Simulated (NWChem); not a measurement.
C(C)BCl (C₂H₆BCl), optimised at PBE0/def2-SVP with NWChem:

```
Property                           Result
---------------------------------  ------
highest occupied level (eV)         -8.17
orbital gap (eV)                     7.10
dipole (D)                           1.25
highest harmonic frequency (cm⁻¹)    3151
zero-point energy (kcal/mol)         49.4
```

All stand in one matching conformer (torsions within 35°), which need not be the lowest.

**Question.** One H atom is replaced by Cl, giving CCB(Cl)Cl (C₂H₅BCl₂), optimised at the same level. How do these values move?

**Answer.** 
```tsv
quantity	new value	change
highest occupied level (eV)	-8.76	-0.59
orbital gap (eV)	7.81	+0.71
dipole (D)	1.40	+0.15
highest harmonic frequency (cm⁻¹)	3157	+6
zero-point energy (kcal/mol)	45.1	-4.3
```
